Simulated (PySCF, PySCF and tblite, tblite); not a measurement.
# C5H6O4: a path driven as rotation about a bond, and NMR exchange

Aim: the barrier and rate of rotation about a bond in C5H6O4 (`CC(=O)OC(=O)CC=O`), and what it does to NMR lines.

Programs: PySCF 2.14.0 with density-fitted response routines of our own, and tblite 0.8.0. All values are computed, except where a source is named. Atoms count from 0 throughout.

## Step 1: The starting structure

15 atoms, charge 0, multiplicity 1; geometry from: force field or distance geometry start.

Bonds of the start (Å): C0–C1 1.52, C0–H10 1.09, C0–H11 1.10, C0–H9 1.08, C1–O2 1.21, C1–O3 1.35, C4–C6 1.49, C4–O5 1.23, C6–C7 1.49, C6–H12 1.11, C6–H13 1.10, C7–H14 1.11, C7–O8 1.24, O3–C4 1.35.

## Step 2: GFN2-xTB relaxation, start minimum

Job settings and geometry (Å):

```
{"job": {"xc": "GFN2-xTB", "basis": "xTB", "kind": "relax"}, "charge": 0, "multiplicity": 1}
C      2.911900    -0.241000     0.015500
C      1.703700     0.577700    -0.404800
O      1.808200     1.688700    -0.870700
O      0.581800    -0.125400    -0.120900
C     -0.605700     0.388900    -0.512600
O     -0.801200     1.385800    -1.202800
C     -1.712500    -0.459800     0.017700
C     -3.042000    -0.100800    -0.552200
O     -3.875800    -0.956100    -0.869300
H      3.813100     0.291200    -0.261500
H      2.890000    -1.204300    -0.500000
H      2.895900    -0.382700     1.101700
H     -1.771400    -0.318900     1.114900
H     -1.503100    -1.513400    -0.213600
H     -3.297300     0.978300    -0.601600
```

Started as:

```console
> OMP_NUM_THREADS=1 python ens_run.py task.json out
```

This one command runs the whole study; its stages follow in the order run.

Standard output:

```text
step      E/eV     max force
  0    -816.34138    3.115
  1    -816.36033    4.397
  2    -816.56640    0.551
  3    -816.57884    0.416
  4    -816.58941    0.652
  5    -816.59464    0.417
  6    -816.59896    0.240
  7    -816.60245    0.150
  8    -816.60340    0.222
  9    -816.60481    0.134
 10    -816.60646    0.065
 11    -816.60702    0.069
 12    -816.60827    0.059
 13    -816.60875    0.051
 14    -816.60906    0.050
 15    -816.60936    0.050
 16    -816.60983    0.064
 17    -816.61034    0.055
 18    -816.61080    0.048
 19    -816.61119    0.053
 20    -816.61164    0.067
 21    -816.61220    0.072
 22    -816.61277    0.064
 23    -816.61323    0.051
 24    -816.61360    0.063
 25    -816.61393    0.062
 26    -816.61425    0.059
 27    -816.61453    0.062
 28    -816.61476    0.049
 29    -816.61498    0.036
 30    -816.61523    0.037
 31    -816.61555    0.058
 32    -816.61594    0.076
 33    -816.61635    0.065
 34    -816.61669    0.042
 35    -816.61694    0.036
 36    -816.61714    0.044
 37    -816.61735    0.059
 38    -816.61758    0.055
 39    -816.61779    0.037
 40    -816.61794    0.032
 41    -816.61808    0.028
 42    -816.61822    0.031
 43    -816.61837    0.030
 44    -816.61851    0.040
 45    -816.61868    0.041
 46    -816.61885    0.034
 47    -816.61903    0.033
 48    -816.61922    0.035
 49    -816.61947    0.044
 50    -816.61987    0.054
 51    -816.62052    0.067
 52    -816.62138    0.103
 53    -816.62216    0.091
 54    -816.62295    0.103
 55    -816.62366    0.094
 56    -816.62434    0.060
 57    -816.62497    0.065
 58    -816.62560    0.066
 59    -816.62604    0.062
 60    -816.62624    0.050
 61    -816.62640    0.035
 62    -816.62647    0.025
 63    -816.62658    0.024
 64    -816.62666    0.026
 65    -816.62679    0.036
 66    -816.62689    0.033
 67    -816.62698    0.034
 68    -816.62706    0.026
 69    -816.62714    0.037
 70    -816.62727    0.035
 71    -816.62748    0.050
 72    -816.62782    0.064
 73    -816.62829    0.085
 74    -816.62885    0.078
 75    -816.62948    0.077
 76    -816.63012    0.080
 77    -816.63088    0.083
 78    -816.63187    0.106
 79    -816.63318    0.115
 80    -816.63325    0.471
 81    -816.63494    0.101
 82    -816.63326    0.311
 83    -816.63610    0.046
 84    -816.63659    0.097
 85    -816.63736    0.340
 86    -816.63816    0.120
 87    -816.63890    0.045
 88    -816.63979    0.115
 89    -816.64032    0.102
 90    -816.64087    0.059
 91    -816.64152    0.136
 92    -816.64231    0.083
 93    -816.63579    0.741
 94    -816.64349    0.049
 95    -816.64400    0.041
 96    -816.64473    0.269
 97    -816.64515    0.083
 98    -816.64551    0.072
 99    -816.64654    0.210
100    -816.64684    0.075
101    -816.64710    0.028
102    -816.64724    0.138
103    -816.64736    0.058
104    -816.64744    0.020
105    -816.64751    0.018
106    -816.64754    0.015
107    -816.64757    0.009
108    -816.64759    0.011
109    -816.64761    0.013
110    -816.64763    0.018
111    -816.64766    0.022
112    -816.64769    0.034
113    -816.64773    0.028
114    -816.64777    0.030
115    -816.64783    0.020
116    -816.64790    0.025
117    -816.64800    0.026
118    -816.64789    0.168
119    -816.64815    0.027
120    -816.64823    0.023
121    -816.64831    0.115
122    -816.64839    0.015
123    -816.64843    0.016
124    -816.64849    0.115
125    -816.64856    0.021
126    -816.64861    0.013
127    -816.64867    0.015
128    -816.64868    0.010
129    -816.64871    0.012
130    -816.64872    0.016
131    -816.64874    0.012
132    -816.64876    0.013
133    -816.64878    0.020
134    -816.64879    0.047
135    -816.64881    0.013
136    -816.64883    0.012
137    -816.64885    0.007
138    -816.64887    0.016
139    -816.64889    0.019
140    -816.64891    0.011
141    -816.64891    0.055
142    -816.64894    0.017
143    -816.64895    0.009
144    -816.64896    0.011
145    -816.64898    0.011
146    -816.64899    0.015
147    -816.64900    0.033
148    -816.64901    0.014
149    -816.64903    0.029
150    -816.64904    0.031
151    -816.64906    0.027
152    -816.64908    0.021
153    -816.64910    0.012
154    -816.64912    0.012
155    -816.64915    0.011
156    -816.64918    0.017
157    -816.64921    0.020
158    -816.64927    0.021
159    -816.64933    0.020
160    -816.64939    0.026
161    -816.64945    0.040
162    -816.64946    0.044
163    -816.64953    0.015
164    -816.64956    0.028
165    -816.64959    0.022
166    -816.64961    0.018
167    -816.64962    0.009
168    -816.64963    0.007
169    -816.64964    0.007
170    -816.64965    0.008
171    -816.64967    0.007
172    -816.64968    0.008
173    -816.64969    0.007
174    -816.64970    0.009
175    -816.64973    0.012
176    -816.64976    0.014
177    -816.64979    0.014
178    -816.64982    0.011
179    -816.64984    0.009
180    -816.64985    0.008
181    -816.64986    0.008
182    -816.64988    0.010
183    -816.64989    0.008
184    -816.64990    0.009
185    -816.64991    0.007
186    -816.64992    0.005
187    -816.64992    0.003
188    -816.64992    0.003
```

Gain 0.309 eV; displacement 0.76 Å root mean square.

## Step 3: Relaxed scan, rotation

Job settings and geometry (Å):

```
{"job": {"xc": "GFN2-xTB", "basis": "xTB", "coordinate": [["t", [5, 4, 3, 1], 0.5], ["t", [6, 4, 3, 1], 0.5]], "kind": "drive"}, "charge": 0, "multiplicity": 1}
C      2.741787    -0.425332    -0.283572
C      1.658754     0.593124    -0.463663
O      1.759960     1.676805    -0.936290
O      0.465154     0.053343    -0.000822
C     -0.698614     0.756876     0.063457
O     -0.819897     1.926339    -0.114092
C     -1.834806    -0.198599     0.382811
C     -2.589218    -0.448326    -0.906013
O     -2.663962    -1.508410    -1.449873
H      3.677209    -0.034932    -0.671796
H      2.468998    -1.338687    -0.807233
H      2.845211    -0.662011     0.773036
H     -2.506781     0.290925     1.088263
H     -1.447478    -1.135530     0.780430
H     -3.060731     0.462404    -1.314825
```

Standard output:

```text
point  coordinate     E/eV
  0     95.600     -816.64456
  1    110.500     -816.63532
  2    125.300     -816.60479
  3    140.300     -816.56528
  4    155.300     -816.52043
  5    170.600     -816.49396
  6    185.900     -816.49896
  7    201.000     -816.53054
  8    215.900     -816.56633
  9    230.700     -816.58356
 10    245.600     -816.58997
 11    260.500     -816.57559
```

The highest point is number 5, 3.5 kcal/mol above the first.

## Step 4: Nudged elastic band, leg 1

The job, as its differences from that of step 3:

```diff
@@ -1,2 +1,2 @@
-{"job": {"xc": "GFN2-xTB", "basis": "xTB", "coordinate": [["t", [5, 4, 3, 1], 0.5], ["t", [6, 4, 3, 1], 0.5]], "kind": "drive"}, "charge": 0, "multiplicity": 1}
+{"job": {"xc": "GFN2-xTB", "basis": "xTB", "kind": "neb"}, "charge": 0, "multiplicity": 1}
 C      2.741787    -0.425332    -0.283572
```

Standard output:

```text
image   E - E0 / eV
  0       0.0000
  1       0.0111
  2       0.0749
  3       0.1586
  4       0.0910
  5       0.0593
  6       0.0411
```

The highest point is number 3, 3.7 kcal/mol above the first.

## Step 5: Saddle search, leg 1

Job settings and geometry (Å):

```
{"job": {"xc": "GFN2-xTB", "basis": "xTB", "kind": "saddle"}, "charge": 0, "multiplicity": 1}
C      2.786815    -0.397584    -0.058036
C      1.594101     0.431424     0.302737
O      1.519287     1.245083     1.172619
O      0.533556     0.091681    -0.484271
C     -0.681106     0.751392    -0.370024
O     -0.903014     1.762275    -0.953178
C     -1.660303    -0.019311     0.477621
C     -2.786299    -0.523472    -0.403643
O     -3.107178    -1.668659    -0.490714
H      3.593455     0.260450    -0.371447
H      2.538432    -1.086604    -0.858436
H      3.114973    -0.938900     0.827101
H     -2.092941     0.667220     1.209644
H     -1.165022    -0.853828     0.974165
H     -3.284755     0.278833    -0.974139
```

Standard output:

```text
step      E/eV     max force
  0    -816.49134   0.0604
  1    -816.49462   0.1711
  2    -816.49321   0.0819
  3    -816.49468   0.0248
  4    -816.49595   0.1081
  5    -816.49523   0.0220
  6    -816.49604   0.0135
  7    -816.49687   0.0558
  8    -816.49639   0.0114
  9    -816.49681   0.0181
 10    -816.49722   0.0340
 11    -816.49755   0.0140
 12    -816.49828   0.0238
 13    -816.49903   0.0371
 14    -816.49964   0.0460
 15    -816.50041   0.0260
 16    -816.50148   0.0311
 17    -816.50250   0.0543
 18    -816.50366   0.0592
 19    -816.50467   0.0907
 20    -816.50494   0.1337
 21    -816.50654   0.0367
 22    -816.50768   0.0534
 23    -816.50866   0.1540
 24    -816.50831   0.0117
 25    -816.50883   0.0496
 26    -816.50858   0.0049
 27    -816.50893   0.0103
 28    -816.50930   0.0121
 29    -816.50967   0.0108
 30    -816.51018   0.0176
 31    -816.51057   0.0145
 32    -816.51103   0.0342
 33    -816.51077   0.0075
 34    -816.51100   0.0140
 35    -816.51127   0.0105
 36    -816.51159   0.0095
 37    -816.51195   0.0328
 38    -816.51176   0.0033
lowest wavenumbers (cm-1): -63.6 24.1 62.8 82.4 84.0 133.9
```

Point group C1; 1 imaginary mode, 64i cm⁻¹, carried by O2, O5, O3, O8. It was not shown to link both ends.

## Step 6: Saddle search, leg 1

Job settings and geometry (Å):

```
{"job": {"xc": "GFN2-xTB", "basis": "xTB", "kind": "saddle"}, "charge": 0, "multiplicity": 1}
C      2.793851    -0.400791    -0.065508
C      1.612493     0.449899     0.283993
O      1.566654     1.301763     1.118224
O      0.530810     0.090558    -0.465798
C     -0.683427     0.749297    -0.348711
O     -0.904802     1.768375    -0.917178
C     -1.672674    -0.030849     0.481763
C     -2.797102    -0.528092    -0.406205
O     -3.119304    -1.672478    -0.501696
H      3.615102     0.243131    -0.369758
H      2.546088    -1.096601    -0.859621
H      3.108956    -0.941982     0.823879
H     -2.108095     0.657824     1.209140
H     -1.193431    -0.869098     0.987357
H     -3.295119     0.279044    -0.969882
```

Standard output:

```text
step      E/eV     max force
  0    -816.49396   0.0823
  1    -816.49527   0.1324
  2    -816.49561   0.2900
  3    -816.49591   0.0935
  4    -816.49673   0.1056
  5    -816.49785   0.0879
  6    -816.49957   0.0923
  7    -816.50100   0.1668
  8    -816.50052   0.0380
  9    -816.50133   0.0502
 10    -816.50216   0.0582
 11    -816.50320   0.0356
 12    -816.50419   0.0826
 13    -816.50378   0.0164
 14    -816.50443   0.0283
 15    -816.50506   0.0356
 16    -816.50577   0.0214
 17    -816.50652   0.0514
 18    -816.50615   0.0107
 19    -816.50661   0.0175
 20    -816.50704   0.0222
 21    -816.50750   0.0140
 22    -816.50802   0.0322
 23    -816.50862   0.0403
 24    -816.50926   0.0266
 25    -816.50996   0.0811
 26    -816.50956   0.0097
 27    -816.50997   0.0171
 28    -816.51032   0.0304
 29    -816.51070   0.0122
 30    -816.51116   0.0457
 31    -816.51088   0.0062
 32    -816.51113   0.0114
 33    -816.51135   0.0187
 34    -816.51158   0.0110
 35    -816.51187   0.0277
 36    -816.51171   0.0032
lowest wavenumbers (cm-1): -63.6 23.3 62.6 82.3 84.0 133.8
```

Point group C1; 1 imaginary mode, 64i cm⁻¹, carried by O2, O5, O3, O8. It was not shown to link both ends.

## Step 7: Shieldings, start: PBE0/pcSseg-1

Job settings and geometry (Å):

```
{"job": {"kind": "nmr", "xc": "PBE0", "basis": "pcSseg-1", "pop": false}, "charge": 0, "multiplicity": 1}
C      2.741787    -0.425332    -0.283572
C      1.658754     0.593124    -0.463663
O      1.759960     1.676805    -0.936290
O      0.465154     0.053343    -0.000822
C     -0.698614     0.756876     0.063457
O     -0.819897     1.926339    -0.114092
C     -1.834806    -0.198599     0.382811
C     -2.589218    -0.448326    -0.906013
O     -2.663962    -1.508410    -1.449873
H      3.677209    -0.034932    -0.671796
H      2.468998    -1.338687    -0.807233
H      2.845211    -0.662011     0.773036
H     -2.506781     0.290925     1.088263
H     -1.447478    -1.135530     0.780430
H     -3.060731     0.462404    -1.314825
```

Standard output:

```text
coarse grid: 13496 points
cycle   1  E = -493.9879671215  dE =  1.792e+00  |g| = 1.374e+00  |ddm| = 3.490e+00
cycle   2  E = -492.6964182467  dE =  1.292e+00  |g| = 2.959e+00  |ddm| = 3.004e+00
cycle   3  E = -494.3258002865  dE = -1.629e+00  |g| = 3.811e-01  |ddm| = 2.325e+00
cycle   4  E = -494.3489890861  dE = -2.319e-02  |g| = 1.590e-01  |ddm| = 3.014e-01
cycle   5  E = -494.3526197498  dE = -3.631e-03  |g| = 5.964e-02  |ddm| = 1.027e-01
cycle   6  E = -494.3532689700  dE = -6.492e-04  |g| = 1.753e-02  |ddm| = 4.451e-02
cycle   7  E = -494.3533229533  dE = -5.398e-05  |g| = 5.072e-03  |ddm| = 1.238e-02
cycle   8  E = -494.3533277861  dE = -4.833e-06  |g| = 1.105e-03  |ddm| = 3.738e-03
final grid: 133104 points
cycle   9  E = -494.4486296433  dE =  1.981e-06  |g| = 1.903e-02  |ddm| = 2.549e-02
cycle  10  E = -494.4484676568  dE =  1.620e-04  |g| = 3.530e-02  |ddm| = 3.052e-02
cycle  11  E = -494.4486912140  dE = -2.236e-04  |g| = 4.185e-03  |ddm| = 2.173e-02
cycle  12  E = -494.4486943552  dE = -3.141e-06  |g| = 4.194e-04  |ddm| = 2.486e-03
cycle  13  E = -494.4486943773  dE = -2.206e-08  |g| = 2.417e-04  |ddm| = 3.880e-04
cycle  14  E = -494.4486943872  dE = -9.979e-09  |g| = 8.114e-05  |ddm| = 1.954e-04
cycle  15  E = -494.4486943884  dE = -1.184e-09  |g| = 1.544e-05  |ddm| = 5.409e-05
cycle  16  E = -494.4486943885  dE = -4.741e-11  |g| = 5.176e-06  |ddm| = 1.344e-05
converged SCF energy = -494.4486943885

GIAO shielding tensors (ppm)
atom      isotropic    diamagn.    paramagn.     s11        s22        s33       span
  0 C      162.986     249.306     -86.321    140.538    155.016    193.403     52.865
  1 C       17.069     248.793    -231.724   -105.140     60.427     95.920    201.060
  2 O     -165.914     400.596    -566.510   -513.001   -261.105    276.364    789.365
  3 O       20.624     410.759    -390.136   -210.094    122.744    149.220    359.314
  4 C       22.787     252.240    -229.453    -92.569     64.709     96.221    188.790
  5 O     -161.411     402.206    -563.618   -514.553   -262.432    292.751    807.303
  6 C      127.557     252.311    -124.754    102.041    136.688    143.942     41.901
  7 C      -11.152     246.130    -257.281   -102.526    -23.930     93.001    195.527
  8 O     -390.128     396.977    -787.105  -1041.752   -465.218    336.587   1378.339
  9 H       29.813      26.594       3.219     25.900     28.050     35.488      9.588
 10 H       29.430      29.646      -0.216     25.723     28.744     33.823      8.099
 11 H       29.470      29.203       0.267     26.136     28.436     33.839      7.703
 12 H       28.185      29.284      -1.099     25.655     27.481     31.421      5.766
 13 H       28.418      32.125      -3.707     26.089     28.947     30.218      4.128
 14 H       21.824      26.530      -4.705     20.070     20.678     24.725      4.655
```

It took 25 s on 1 thread of Arm Neoverse V1, shared host; peak memory 0.83 GiB.

Key values: HOMO -7.85 eV, LUMO -1.59 eV; dipole 3.22 D.

## Step 8: Shieldings, saddle of leg 1: PBE0/pcSseg-1

Job settings and geometry (Å):

```
{"job": {"kind": "nmr", "xc": "PBE0", "basis": "pcSseg-1", "pop": false}, "charge": 0, "multiplicity": 1}
C      2.902583    -0.248015     0.052519
C      1.575666     0.365071     0.372167
O      1.324195     1.109101     1.271782
O      0.631686    -0.057111    -0.517291
C     -0.635511     0.520305    -0.518807
O     -0.860988     1.506554    -1.140408
C     -1.624558    -0.268269     0.295772
C     -3.003850    -0.252116    -0.323704
O     -3.739052    -1.192452    -0.344909
H      3.358555     0.321868    -0.755462
H      2.772933    -1.272411    -0.283912
H      3.545772    -0.202770     0.926105
H     -1.696460     0.236284     1.266831
H     -1.279759    -1.290351     0.462320
H     -3.271211     0.724312    -0.763003
```

Standard output:

```text
coarse grid: 13496 points
cycle   1  E = -493.9948664606  dE =  1.779e+00  |g| = 1.368e+00  |ddm| = 3.503e+00
cycle   2  E = -492.7889135441  dE =  1.206e+00  |g| = 2.877e+00  |ddm| = 3.090e+00
cycle   3  E = -494.3277328356  dE = -1.539e+00  |g| = 3.663e-01  |ddm| = 2.406e+00
cycle   4  E = -494.3497156005  dE = -2.198e-02  |g| = 1.473e-01  |ddm| = 3.038e-01
cycle   5  E = -494.3528708545  dE = -3.155e-03  |g| = 5.144e-02  |ddm| = 9.514e-02
cycle   6  E = -494.3533527566  dE = -4.819e-04  |g| = 1.708e-02  |ddm| = 4.126e-02
cycle   7  E = -494.3534028948  dE = -5.014e-05  |g| = 5.041e-03  |ddm| = 1.204e-02
cycle   8  E = -494.3534076691  dE = -4.774e-06  |g| = 1.017e-03  |ddm| = 3.895e-03
final grid: 133104 points
cycle   9  E = -494.4487962682  dE = -1.310e-06  |g| = 1.843e-02  |ddm| = 2.442e-02
cycle  10  E = -494.4486483117  dE =  1.480e-04  |g| = 3.391e-02  |ddm| = 3.084e-02
cycle  11  E = -494.4488542236  dE = -2.059e-04  |g| = 3.882e-03  |ddm| = 2.163e-02
cycle  12  E = -494.4488569275  dE = -2.704e-06  |g| = 3.718e-04  |ddm| = 2.457e-03
cycle  13  E = -494.4488569452  dE = -1.768e-08  |g| = 2.054e-04  |ddm| = 3.386e-04
cycle  14  E = -494.4488569522  dE = -6.959e-09  |g| = 8.233e-05  |ddm| = 1.722e-04
cycle  15  E = -494.4488569534  dE = -1.206e-09  |g| = 1.415e-05  |ddm| = 5.697e-05
cycle  16  E = -494.4488569534  dE = -4.115e-11  |g| = 2.196e-06  |ddm| = 1.149e-05
converged SCF energy = -494.4488569534

GIAO shielding tensors (ppm)
atom      isotropic    diamagn.    paramagn.     s11        s22        s33       span
  0 C      163.933     249.637     -85.705    143.880    154.542    193.376     49.496
  1 C       13.565     250.087    -236.522    -99.000     63.757     75.938    174.938
  2 O     -121.862     403.953    -525.815   -389.505   -227.807    251.727    641.232
  3 O       -5.801     410.881    -416.682    -98.888    -28.695    110.181    209.069
  4 C       10.855     251.260    -240.405   -111.191     64.436     79.321    190.512
  5 O     -208.148     400.538    -608.686   -570.934   -336.884    283.374    854.307
  6 C      131.533     255.183    -123.650    113.136    122.573    158.889     45.753
  7 C      -13.663     245.958    -259.621   -101.516    -31.605     92.133    193.649
  8 O     -385.786     393.568    -779.354  -1053.392   -462.459    358.492   1411.884
  9 H       29.230      27.391       1.839     26.046     27.606     34.040      7.994
 10 H       29.500      29.771      -0.271     25.673     28.962     33.866      8.193
 11 H       29.723      27.082       2.640     26.099     27.823     35.246      9.147
 12 H       27.961      30.634      -2.673     26.346     27.151     30.386      4.041
 13 H       28.335      33.325      -4.990     25.071     29.510     30.423      5.352
 14 H       21.493      26.366      -4.873     19.775     20.222     24.483      4.707
```

Run time: 24 s. Hardware: 1 thread of Arm Neoverse V1, shared host; peak memory 0.83 GiB.

This run: HOMO -7.90 eV, LUMO -1.24 eV; dipole 2.89 D.

(Continued in part 2 of 2.)
